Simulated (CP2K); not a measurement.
# HfH4O4 (SMILES O[Hf](O)(O)O): GFN2-xTB

What is the vertical ionisation energy of HfH4O4 at GFN2-xTB? 

Program for the calculation: CP2K 2026.2.

2 further runs of the same task are left out: 2 set aside as unsound or not needed. Runs told in other sessions of the task aren't counted.

### Step 1. The structure to begin with

HfH4O4: 9 atoms, total charge 0, spin state singlet. SMILES: `O[Hf](O)(O)O`. The coordinates come from a PBE0-D4/def2-TZVP relaxation. This is one conformer, not always the lowest.

Bond lengths: O1–Hf2 1.935 Å, Hf2–O3 1.935 Å, Hf2–O4 1.935 Å, Hf2–O5 1.935 Å, O1–H6 0.951 Å, O3–H7 0.951 Å, O4–H8 0.951 Å, O5–H9 0.951 Å. Angles: O1–Hf2–O3 109.7°, O1–Hf2–O4 109.3°, O1–Hf2–O5 109.3°, O3–Hf2–O4 109.3°, O3–Hf2–O5 109.3°, O4–Hf2–O5 109.7°, Hf2–O1–H6 155.7°, Hf2–O3–H7 155.6°, Hf2–O4–H8 155.7°, Hf2–O5–H9 155.6°.

### Step 2. A single-point energy at GFN2-xTB

gas.inp

```
&GLOBAL
  PROJECT gas
  RUN_TYPE ENERGY
  PRINT_LEVEL MEDIUM
&END GLOBAL

&FORCE_EVAL
  METHOD QUICKSTEP
  &DFT
    CHARGE 0
    MULTIPLICITY 1
    ! Quickstep
    &QS
      METHOD XTB
      EPS_DEFAULT 1.0E-10
      &XTB
        GFN_TYPE TBLITE
        &TBLITE
          METHOD GFN2
        &END TBLITE
        CHECK_ATOMIC_CHARGES F
      &END XTB
    &END QS
    ! isolated system
    &POISSON
      PERIODIC NONE
      POISSON_SOLVER ANALYTIC
    &END POISSON
    &SCF
      SCF_GUESS ATOMIC
      EPS_SCF 1.0E-06
      MAX_SCF 150
      ADDED_MOS 4
      &DIAGONALIZATION
        ALGORITHM STANDARD
      &END DIAGONALIZATION
      &MIXING
        METHOD DIRECT_P_MIXING
        ALPHA 0.4
      &END MIXING
      &SMEAR ON
        METHOD FERMI_DIRAC
        ELECTRONIC_TEMPERATURE [K] 300
      &END SMEAR
    &END SCF
    ! extra output
    &PRINT
      &MOMENTS
        PERIODIC F
        REFERENCE COM
        MAX_MOMENT 1
      &END MOMENTS
      &MO ON
        ENERGIES T
        OCCUPATION_NUMBERS T
        NDIGITS 6
        &EACH
          QS_SCF 0
        &END EACH
        ADD_LAST NUMERIC
      &END MO
      &HIRSHFELD OFF
      &END HIRSHFELD
    &END PRINT
  &END DFT
  &SUBSYS
    &CELL
      ABC [angstrom] 16.4 16.5 15.9
      PERIODIC NONE
    &END CELL
    &COORD
      SCALED T
      O    0.44528354   0.52604424   0.56886164
      Hf   0.47366463   0.52039212   0.45089308
      O    0.58843963   0.54382667   0.43668742
      O    0.45090366   0.41262848   0.40904906
      O    0.41003110   0.59906970   0.38897296
      H    0.43403232   0.50491030   0.62327484
      H    0.63447134   0.57667455   0.42402704
      H    0.46064329   0.36511879   0.37672516
      H    0.36552866   0.63488121   0.37956981
    &END COORD
  &END SUBSYS
&END FORCE_EVAL
```

Started as:

```bash
$ OMP_NUM_THREADS=1 cp2k.psmp gas.inp > gas.out
```

The log of the run:

```text
CP2K| version string:                                       CP2K version 2026.2
[...]
 GLOBAL| Method name                                                        CP2K
[...]
 GLOBAL| Run type                                                         ENERGY
[...]
                             - Atoms:                                          9
[...]
                             - Spherical basis functions:                     29
[...]
 Number of electrons:                                                         32
[...]
  *** SCF run converged in    58 steps ***
[...]
  Fermi energy:                                                -0.36826462073057
[...]
 TB_DIPOLE| Moment [Debye]          0.00048676       0.00042770       0.00065515
 TB_DIPOLE| Derivative [a.u.]       0.00000000       0.00000000       0.00000000
[...]
 ENERGY| Total FORCE_EVAL ( QS ) energy [hartree]            -19.751796100064819
[...]
```

Run time: 0.34 s. Hardware: 1 thread of Arm Neoverse V1, shared host.

### Step 3. The doublet cation at the same level

calc.inp

```
&FORCE_EVAL
    METHOD QUICKSTEP
    &DFT
        CHARGE 1
        MULTIPLICITY 2
        SPIN_POLARIZED T
        &QS
            METHOD XTB
            EPS_DEFAULT 1.0E-10
            &XTB
                GFN_TYPE TBLITE
                &TBLITE
                    METHOD GFN2
                &END TBLITE
                CHECK_ATOMIC_CHARGES F
            &END XTB
        &END QS
        &POISSON
            PERIODIC NONE
            POISSON_SOLVER ANALYTIC
        &END POISSON
        &SCF
            SCF_GUESS ATOMIC
            EPS_SCF 1.0E-06
            MAX_SCF 150
            ADDED_MOS 4
            &DIAGONALIZATION
                ALGORITHM STANDARD
            &END DIAGONALIZATION
            &MIXING
                METHOD DIRECT_P_MIXING
                ALPHA 0.4
            &END MIXING
            &SMEAR ON
                METHOD FERMI_DIRAC
                ELECTRONIC_TEMPERATURE [K] 300
                FIXED_MAGNETIC_MOMENT 1.0
            &END SMEAR
        &END SCF
        &PRINT
            &MOMENTS
                PERIODIC F
                REFERENCE COM
                MAX_MOMENT 1
            &END MOMENTS
            &MO ON
                ENERGIES T
                OCCUPATION_NUMBERS T
                NDIGITS 6
                &EACH
                    QS_SCF 0
                &END EACH
                ADD_LAST NUMERIC
            &END MO
            &HIRSHFELD OFF
            &END HIRSHFELD
        &END PRINT
    &END DFT
    &SUBSYS
        &CELL
            ABC 16.4 16.5 15.9
            PERIODIC NONE
        &END CELL
        &COORD
            SCALED T
            O    0.44528354   0.52604424   0.56886164
            Hf   0.47366463   0.52039212   0.45089308
            O    0.58843963   0.54382667   0.43668742
            O    0.45090366   0.41262848   0.40904906
            O    0.41003110   0.59906970   0.38897296
            H    0.43403232   0.50491030   0.62327484
            H    0.63447134   0.57667455   0.42402704
            H    0.46064329   0.36511879   0.37672516
            H    0.36552866   0.63488121   0.37956981
        &END COORD
    &END SUBSYS
&END FORCE_EVAL

&GLOBAL
    PROJECT_NAME calc
    RUN_TYPE ENERGY
    PRINT_LEVEL MEDIUM
&END GLOBAL
```

Started as:

```bash
$ OMP_NUM_THREADS=1 cp2k.psmp calc.inp > calc.out
```

The log of the run:

```text
CP2K| version string:                                       CP2K version 2026.2
[...]
 GLOBAL| Method name                                                        CP2K
[...]
 GLOBAL| Run type                                                         ENERGY
[...]
                             - Atoms:                                          9
[...]
                             - Spherical basis functions:                     29
[...]
 Number of electrons:                                                         16
[...]
  *** SCF run converged in    60 steps ***
[...]
  Fermi energy:                                                -0.62656563897764
[...]
 TB_DIPOLE| Moment [Debye]          0.00053534       0.00032423       0.00071634
 TB_DIPOLE| Derivative [a.u.]       0.00000000       0.00000000       0.00000000
[...]
 ENERGY| Total FORCE_EVAL ( QS ) energy [hartree]            -19.191016286764722
[...]
```

Wall time 0.44 s (1 thread of Arm Neoverse V1, shared host).

### Step 4. Results

At GFN2-xTB:

| quantity | value |
| --- | --- |
| singlet HfH4O4: total energy | -19.75180 Eh |
| singlet HfH4O4: dipole moment (from atomic charges alone) | 0.00 D |
| singlet HfH4O4: HOMO energy | -11.98 eV |
| singlet HfH4O4: LUMO energy | -9.14 eV |
| singlet HfH4O4: HOMO–LUMO gap | 2.84 eV |
| singlet HfH4O4: dispersion energy | -8.57 kJ/mol |
| doublet cation: total energy | -19.19102 Eh |
| doublet cation: HOMO energy (highest over α and β) | -18.06 eV |
| doublet cation: LUMO energy (lowest over α and β) | -18.06 eV |
| doublet cation: dispersion energy | -7.45 kJ/mol |
| vertical ionisation energy (to the doublet cation) | 15.260 eV |

In words: Removing an electron at fixed nuclei costs 15.26 eV (352 kcal/mol). xTB total energies overstate such differences by several eV unless an empirical shift is taken off; none is applied here. HOMO and LUMO (doublet cation) coincide because both belong to a partly filled level; that is no closing of a gap.
